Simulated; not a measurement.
# CrSi8Mo3: properties of a relaxed candidate, part 3 of 3

Aim: for this structure of CrSi8Mo3, see whether it has a gap, which orbitals make up the states near it and how charge is shared, tighten the relaxation and compute its phonons.

DFT PBE, scalar-relativistic, plane waves, PAW. The steps go on from the part before.

### 5 Phonon dispersion

File input.yaml:

```yaml
crystal:
  lattice:
    - [3.1884004606, 0.0, 0.0]
    - [0.0, 3.1884004606, 0.0]
    - [0.0, 0.0, 15.5849888252]
  atoms:
    - { symbol: Cr, position: [0.5, 0.5, 0.0] }
    - { symbol: Si, position: [0.0, 0.0, 0.4162000797] }
    - { symbol: Si, position: [0.5, 0.5, 0.6700552288] }
    - { symbol: Si, position: [0.0, 0.0, 0.9220509897] }
    - { symbol: Si, position: [0.5, 0.5, 0.1613042765] }
    - { symbol: Si, position: [0.0, 0.0, 0.5837999203] }
    - { symbol: Si, position: [0.5, 0.5, 0.8386957235] }
    - { symbol: Si, position: [0.0, 0.0, 0.0779490103] }
    - { symbol: Si, position: [0.5, 0.5, 0.3299447712] }
    - { symbol: Mo, position: [0.0, 0.0, 0.2464368004] }
    - { symbol: Mo, position: [0.5, 0.5, 0.5] }
    - { symbol: Mo, position: [0.0, 0.0, 0.7535631996] }
basis:
  ecutwfc: 420
kpoints:
  mp_grid: { grid: [12, 12, 4] }
hamiltonian:
  xc: pbe
scf:
  occupations: { method: fermi_dirac, width: 0.15 }
output:
  eigenvalues: true
phonons:
  method: dfpt
  qmesh: [2, 2, 1]
  temperatures: { t_max: 1000, t_step: 100 }
  qpath:
    path:
      - [[0.0, 0.0, 0.0], [0.0, 0.5, 0.0], [0.5, 0.5, 0.0], [0.0, 0.0, 0.0], [0.0, 0.0, 0.5], [0.0, 0.5, 0.5], [0.5, 0.5, 0.5], [0.0, 0.0, 0.5]]
      - [[0.0, 0.5, 0.0], [0.0, 0.5, 0.5]]
      - [[0.5, 0.5, 0.0], [0.5, 0.5, 0.5]]
    npoints: 8
```

On the command line:

```sh
dft run input.yaml --threads 4 --pin off --max-ram 8192MiB --backend cpu --events-out ev --progress --plain --runs-dir out
```

The log of the run:

```text
Warning: RAYON_NUM_THREADS=4 ignored (pool sized by the plan → 4); use --threads N
band count auto-derived: 57 (N_el = 88.0; filled up to band 44; 56 by the electrons, moments and atoms)
Engine: dft, aarch64-unknown-linux-gnu
Pseudopotentials: kind: paw
Pseudopotential: Cr, paw, valence charge 14, recommended cutoff 420 eV (normal), Cr.paw
Pseudopotential: Si, paw, valence charge 4, recommended cutoff 420 eV (normal), Si.paw
Pseudopotential: Mo, paw, valence charge 14, recommended cutoff 420 eV (normal), Mo.paw
Functional definition: PBE
  parameter kappa = 0.804
  parameter beta = 0.06672455060314922
  exchange = pbe_x(kappa = kappa, mu = beta*pi^2/3)
  correlation = pbe_c(beta = beta)
Crystal: 12 atoms, lattice volume = 158.435 Å³
Basis set: ecut = 420 eV, 3109 PW (Γ), exchange–correlation on 48×48×216 points (8 copies of the dense FFT grid, shifted against one another)
Bands: 57, of which v1, the nominal top of the filled ones, is band 44 counted from 1 (43 counted from 0)
Symmetry: 16 space group operations
k-points: 84 of 576
Non-local potential: Cr, projectors of the file, l = 0: 3, l = 1: 2, l = 2: 3, l = 3: 1
Non-local potential: Si, projectors of the file, l = 0: 2, l = 1: 2, l = 2: 2
Non-local potential: Mo, projectors of the file, l = 0: 3, l = 1: 2, l = 2: 2, l = 3: 1
PAW form: soft (Blöchl's): semilocal exchange-correlation on the pseudo side does not see the compensation charge
PAW one-centre angular grid: Cr, 590 points (default); XC on 64 Gauss nodes
PAW one-centre angular grid: Si, 110 points (default); XC on 64 Gauss nodes
PAW one-centre angular grid: Mo, 590 points (default); XC on 64 Gauss nodes
Initial density: superposition of atomic densities (neutral atoms: chi_scale 0, normalization atom), corrected by the library's trained network
Initial wavefunctions: pseudopotential atomic-orbital guess
Functional: x = pbe(κ = 0.804, μ = 0.2195149727645171), c = pbe(β = 0.06672455060314922)
SCF iter   1: F=—  HF=-23337.774871 eV  |F-HF|=—  |Δ(HF+E_count)|=         —  Δρ=5.05e-3  dr2=7.36e-2  ethr=1.77e-3  ⟨swp⟩=7.3  Hψ=20074  notcnv=0
preconditioner: auto → Kerker (q_TF=auto, 2.474 Å⁻¹)  [metal: Δε(μ)=0.052 eV  Ē_g=7.057 eV  σ=0.150 eV  W_gap=0.09  n_scr=40 (ndim 8)  ℏωp=22.1 eV  f_vac=0.000  D(μ)=1.66/eV (n_scr^D=6)]
SCF iter   2: F=—  HF=-23337.771002 eV  |F-HF|=—  |Δ(HF+E_count)|=   3.87e-3  Δρ=3.08e-3  dr2=4.32e-2  ethr=8.37e-5  ⟨swp⟩=1.0  Hψ=5546  notcnv=0
SCF iter   3: F=—  HF=-23337.767754 eV  |F-HF|=—  |Δ(HF+E_count)|=   3.25e-3  Δρ=1.09e-3  dr2=3.39e-3  ethr=4.91e-5  ⟨swp⟩=1.9  Hψ=6002  notcnv=0
SCF iter   4: F=—  HF=-23337.767493 eV  |F-HF|=—  |Δ(HF+E_count)|=   2.61e-4  Δρ=2.14e-4  dr2=1.77e-3  ethr=3.85e-6  ⟨swp⟩=2.0  Hψ=5320  notcnv=0
SCF iter   5: F=—  HF=-23337.767420 eV  |F-HF|=—  |Δ(HF+E_count)|=   7.36e-5  Δρ=9.04e-5  dr2=3.67e-4  ethr=2.01e-6  ⟨swp⟩=1.0  Hψ=4788  notcnv=0
SCF iter   6: F=—  HF=-23337.767403 eV  |F-HF|=—  |Δ(HF+E_count)|=   1.67e-5  Δρ=1.23e-4  dr2=9.11e-5  ethr=4.17e-7  ⟨swp⟩=1.2  Hψ=4806  notcnv=0
SCF iter   7: F=—  HF=-23337.767400 eV  |F-HF|=—  |Δ(HF+E_count)|=   2.93e-6  Δρ=1.60e-5  dr2=1.05e-6  ethr=1.04e-7  ⟨swp⟩=1.0  Hψ=4788  notcnv=0
SCF iter   8: F=—  HF=-23337.767401 eV  |F-HF|=—  |Δ(HF+E_count)|=   1.20e-6  Δρ=4.76e-6  dr2=1.63e-7  ethr=1.19e-9  ⟨swp⟩=2.2  Hψ=6380  notcnv=0
SCF iter   9: F=—  HF=-23337.767401 eV  |F-HF|=—  |Δ(HF+E_count)|=   1.38e-8  Δρ=1.97e-6  dr2=1.72e-8  ethr=1.85e-10  ⟨swp⟩=2.0  Hψ=5788  notcnv=0
SCF iter  10: F=—  HF=-23337.767401 eV  |F-HF|=—  |Δ(HF+E_count)|=   1.67e-9  Δρ=2.71e-7  dr2=6.04e-10  ethr=1.95e-11  ⟨swp⟩=2.1  Hψ=5580  notcnv=0  defer=1
SCF iter  11: F=—  HF=-23337.767401 eV  |F-HF|=—  |Δ(HF+E_count)|=  6.55e-11  Δρ=1.13e-7  dr2=3.95e-11  ethr=1.00e-12  ⟨swp⟩=2.0  Hψ=5900  notcnv=0
SCF iter  12: F=-23337.767401 eV  HF=-23337.767401 eV  |F-HF|=3.64e-12  |Δ(HF+E_count)|=    0.00e0  Δρ=2.12e-8  dr2=1.54e-12  ethr=1.00e-12  ⟨swp⟩=6.2  Hψ=18800  notcnv=0
the search or the solves at the SCF's close seem to have found levels that the self-consistency loop had missed (the run counts 1). By its estimate they hold under 1e-12 electrons; where the run keeps them, the occupations were computed again with them
SCF 1 converged in 12 iterations: F = -23337.767401 eV  dr2 = 1.54e-12
phonons: the bands overlap, so this run is a metal and interpolates without the dipole-dipole term. If the crystal is really an insulator or semiconductor, its LO-TO splitting is missing
NSCF: frozen V_eff on 84 k-points
NSCF: frozen V_eff on 147 k-points
DFPT response loops at q = (0, 0, 0) (fractional): preconditioner auto → Kerker (q_TF=auto, 2.474 Å⁻¹) (partly filled bands, converged f_vac=0.000); β = 1.00, the filter's whole step (`scf.mixing.beta` (0.50) is not read by the response loops under this deck's `scf.mixing.preconditioner`; to damp them name `kerker` or `kerker_dos`, under which they read `scf.mixing.beta`, and type it under 1.00, their step now; both keys bind the ground state too); Broyden in place of MSR1
NSCF: frozen V_eff on 294 k-points
DFPT response loops at q = (0, -0.5, 0) (fractional): mixed as the last ones told, above
NSCF: frozen V_eff on 294 k-points
DFPT response loops at q = (-0.5, -0.5, 0) (fractional): mixed as the last ones told, above
SCF converged after 12 iterations
Free energy (F): -23337.767401 eV
Harris-Foulkes:  -23337.767401 eV  (|F-HF|=3.64e-12)
Internal energy: -23337.627147 eV  (E = F + TS)
E sigma→0 (E₀):  -23337.697274 eV
Entropy (-TS):   -0.140254 eV (-11.688 meV/atom)
Fermi energy:    15.530980 eV
--- Per-component energies (eV) ---
  E_band       = -289.231146
  E_kinetic    = 2024.865467
  E_local      = -5264.482093  (includes V_loc(G=0)·N_el)
  E_nonlocal   = 706.415924
  E_hartree    = 2099.630655
  E_xc         = -1149.070685
  E_vxc        = -1263.086726  (∫ρ·V_xc dr)
  E_paw        = -14901.252084  (= ΣΔE_a)
  E_vpaw       = -692.205523  (= ΣTr[D̂ρ^β])
  E_aug_tail   = 0.000506  (compensation charges beyond the density's cutoff)
  E_ewald      = -6853.734836
  E_smearing   = -0.140254  (= −TS)
  E_closure    = 0.000000  (closes the sum)
  Σ components = -23337.767401   (vs F -23337.767401, Δ=0.00e0)
--- Band table (eV; the first three rows and the last of 84) ---
  k-point 0: bands = ["-55.9921", "-45.1638", "-45.1637", "-45.1634", "-27.4093", "-27.4093", "-27.2650", "-19.3448", "-19.3397", "-19.3266", "-19.2276", "-19.2276", "-19.2232", "-19.2232", "-19.2232", "-19.2232", "2.0316", "2.6549", "2.7240", "3.9015", "5.4594", "7.3720", "7.4081", "9.3652", "12.0970", "12.1502", "12.2674", "12.4120", "13.0664", "13.0664", "13.3529", "13.3541", "13.4127", "13.4898", "13.4898", "13.7337", "13.7337", "13.7521", "15.0315", "15.0315", "15.0485", "15.0485", "15.4360", "16.0159", "16.0718", "16.1079", "17.1242", "17.1242", "17.1309", "17.1309", "17.4927", "17.8572", "18.7141", "18.8452", "18.9195", "19.0921", "19.0921"]
  k-point 1: bands = ["-55.9921", "-45.1638", "-45.1637", "-45.1634", "-27.4093", "-27.4093", "-27.2650", "-19.3447", "-19.3397", "-19.3266", "-19.2276", "-19.2276", "-19.2232", "-19.2232", "-19.2232", "-19.2232", "2.0673", "2.4240", "3.0201", "3.7340", "5.6732", "6.7516", "8.0346", "9.1617", "12.1006", "12.2572", "12.3364", "12.4195", "13.0877", "13.0877", "13.1689", "13.3520", "13.3828", "13.3828", "13.4315", "13.7544", "13.9004", "13.9004", "14.6245", "14.6245", "15.4360", "15.5064", "15.5064", "16.0154", "16.0729", "16.1072", "16.5615", "16.5615", "17.5092", "17.7087", "17.7087", "18.1499", "18.2756", "18.8143", "18.8143", "18.9087", "19.3614"]
  k-point 2: bands = ["-55.9921", "-45.1638", "-45.1637", "-45.1634", "-27.4093", "-27.4093", "-27.2650", "-19.3448", "-19.3397", "-19.3266", "-19.2276", "-19.2276", "-19.2232", "-19.2232", "-19.2232", "-19.2232", "2.1313", "2.2836", "3.3718", "3.4018", "6.1538", "6.1621", "8.5571", "8.7585", "12.1044", "12.2473", "12.4263", "12.6922", "12.8239", "13.1187", "13.1187", "13.3019", "13.3019", "13.3510", "13.4441", "13.7498", "14.1139", "14.1139", "14.3489", "14.3489", "15.4360", "15.9679", "15.9679", "16.0150", "16.0664", "16.0664", "16.0742", "16.1064", "17.6680", "17.8724", "18.2809", "18.2809", "18.2919", "18.2919", "18.6671", "19.0271", "19.2017"]
  k-point 83: bands = ["-55.9845", "-45.1261", "-45.1261", "-45.1260", "-27.4585", "-27.4585", "-27.2532", "-19.4513", "-19.4513", "-19.4461", "-19.4461", "-19.4459", "-19.4459", "-19.2775", "-19.2775", "-19.2693", "6.5133", "6.5571", "6.5697", "6.9148", "8.9512", "8.9512", "9.2147", "9.2147", "9.4791", "9.4791", "9.7272", "9.7729", "9.8354", "9.8415", "9.8415", "9.8631", "11.9153", "12.1000", "12.1239", "12.2259", "12.6338", "12.6338", "13.2607", "13.2607", "13.7431", "13.7431", "14.2229", "14.2229", "16.3778", "16.4052", "16.6985", "16.7844", "17.2738", "17.9251", "17.9330", "17.9330", "18.2211", "18.3058", "18.3058", "18.3444", "18.9695"]
--- Phonons (Γ-DFPT): 14 representative perturbations + reference (Σ response iterations 49) ---
  ASR residual: 6.159e-4 → 0.000e0 eV/Å²; symmetrization residual: 6.939e-6 eV/Å²
  ASR residual per site (eV/Å²): 5.33e-4 1.03e-5 1.57e-5 8.82e-6 5.88e-6 1.03e-5 5.88e-6 8.82e-6 1.57e-5 6.16e-4 5.97e-4 6.16e-4
  Γ frequencies (cm⁻¹): 0.00 0.00 0.00 109.91 109.91 123.77 123.77 169.76 184.11 196.50 196.50 220.85 220.85 261.38 261.38 262.86 263.44 263.44 275.50 275.50 311.22 311.22 314.56 314.93 314.93 320.92 320.92 327.74 327.74 355.18 366.33 381.45 400.58 409.82 412.43 466.13
--- Phonons (arbitrary-q DFPT): 3 irreducible q on the 2×2×1 mesh ---
  q = [0.0000, 0.0000, 0.0000] (star 1, of the zone-centre solve; hermiticity 6.88e-7, symmetrization 1.07e-12): -0.00 -0.00 0.00 109.91 109.91 123.77 123.77 169.76 184.11 196.50 196.50 220.85 220.85 261.38 261.38 262.86 263.44 263.44 275.50 275.50 311.22 311.22 314.56 314.93 314.93 320.92 320.92 327.74 327.74 355.18 366.33 381.45 400.58 409.82 412.43 466.13
  q = [0.0000, -0.5000, 0.0000] (star 2, 21 solved perturbations on 147 of 576 k-point pairs; hermiticity 5.98e-7, symmetrization 1.61e-14): 190.51 190.97 191.06 202.56 202.97 208.02 210.33 221.26 233.44 243.29 246.51 249.63 250.79 253.30 256.72 258.31 260.42 267.63 274.61 274.98 277.17 292.06 292.88 294.31 302.54 304.34 318.12 340.31 350.88 356.58 387.22 407.89 410.56 426.42 439.71 464.13
  q = [-0.5000, -0.5000, 0.0000] (star 1, 14 solved perturbations in 1617 linear systems a pass and spin channel, the states on 147 of 576 k-point pairs; hermiticity 9.51e-7, symmetrization 6.47e-13): 201.15 201.15 211.24 212.33 212.33 212.70 213.05 228.46 228.46 245.97 245.97 266.31 266.31 277.00 278.47 278.47 282.77 282.77 289.76 289.76 300.68 308.44 310.88 313.66 363.11 374.39 375.82 379.63 379.63 381.50 381.50 387.63 387.63 389.42 389.42 425.28
  sum rule: each row above includes the acoustic sum rule's correction from the zone centre's row sums; it moved no ω² by more than (1.67 cm⁻¹)²
  mesh force constants: q→R imaginary residual 6.86e-18; ASR residual 6.159e-4 → 0.000e0 eV/Å²; symmetrization residual 7.105e-15 eV/Å²
  interpolated dispersion: 75 rows × 36 modes
  density of states and harmonic sums: on the 20×20×4 q-mesh, interpolated from the force constants of a 2×2×1 supercell (no non-analytic term)
  largest difference from the sums on the solved wave vectors: F 1.12e-1 eV, S 1.76e-4 and C_V 6.45e-5 eV/K
  zero-point energy: 0.635490 eV/cell   skipped modes (ω ≤ 0): 3   left out of the sums: 5.21e-5 of the cell's modes: C_V's classical limit lies that fraction below 3 k_B per atom; for a crystal, a wire or a layer, F and S can be off by more, and a phonons.interpolated_qmesh denser along its periods is the remedy for the sampling
```

Wall time 35 min (4 threads of Arm Neoverse V1, shared host); peak memory 3.5 GiB.

Frequencies at the path's corners, from the force constants of the 2×2×1 mesh (cm⁻¹):

```
point                                                                                                                                      frequencies
    X  190 191 191 203 203 208 210 221 233 243 246 250 251 253 257 258 260 268 275 275 277 292 293 294 302 304 318 340 351 357 387 408 411 426 440 464
    M  201 201 211 212 212 213 213 228 228 246 246 266 266 277 278 278 283 283 290 290 301 308 311 314 363 374 376 380 380 382 382 388 388 389 389 425
    Z       57 57 64 64 85 104 156 156 178 178 228 229 229 247 258 258 265 265 276 276 311 311 314 314 322 322 327 327 335 344 364 369 398 416 417 466
    R  190 191 191 202 204 208 210 221 228 245 249 251 251 257 258 259 260 262 267 276 288 292 293 294 302 310 314 322 366 369 376 392 416 437 438 461
    A  202 202 211 211 212 212 213 227 227 250 250 269 269 270 270 278 286 286 289 289 304 305 309 313 370 370 376 380 380 382 382 387 387 390 390 425
```

Phonon density of states in bins of 20 cm⁻¹:

| bin centre (cm⁻¹) | share of modes (%) |
| --- | --- |
| 10 | 0.0 |
| 30 | 0.0 |
| 50 | 0.1 |
| 70 | 0.2 |
| 90 | 0.4 |
| 110 | 0.7 |
| 130 | 1.1 |
| 150 | 1.8 |
| 170 | 2.8 |
| 190 | 6.2 |
| 210 | 8.9 |
| 230 | 7.1 |
| 250 | 11.0 |
| 270 | 10.9 |
| 290 | 9.0 |
| 310 | 8.3 |
| 330 | 4.7 |
| 350 | 5.6 |
| 370 | 7.3 |
| 390 | 5.5 |
| 410 | 4.4 |
| 430 | 1.6 |
| 450 | 1.9 |
| 470 | 0.4 |

phthermo.tsv, divided by the number of atoms:

```
T (K)  F_vib (meV)  S (k_B)  C_V (k_B)
    0         53.0     0.00       0.00
  100         52.1     0.38       0.97
  200         44.2     1.47       2.13
  300         27.2     2.43       2.56
  400          2.9     3.19       2.74
  500        -27.4     3.81       2.83
  600        -62.6     4.33       2.88
  700       -101.9     4.78       2.91
  800       -144.8     5.17       2.93
  900       -190.9     5.52       2.94
 1000       -239.8     5.83       2.96
```

### 6 Results

This closing draws on all 3 parts.

```
                       quantity                   value
                            gap            none (metal)
      states at the Fermi level    0.98 per eV per cell
highest frequency on the q mesh                466 cm⁻¹
              zero-point energy           53.0 meV/atom
             S and C_V at 300 K  2.43 and 2.56 k_B/atom
```

**Reading.** It comes out metallic. Of the projected weight within 0.25 eV of the Fermi level, the largest part is Mo 4d (49 %) and Si 3p (28 %). On the 2×2×1 q mesh all modes are real. The q mesh is coarse, so values between its points are rough. At 300 K the heat capacity has reached 85 % of the Dulong–Petit value. Spin polarisation is off in the runs that give these values; a magnetic solution could lie lower. For a metal these values are sensitive to the k mesh.
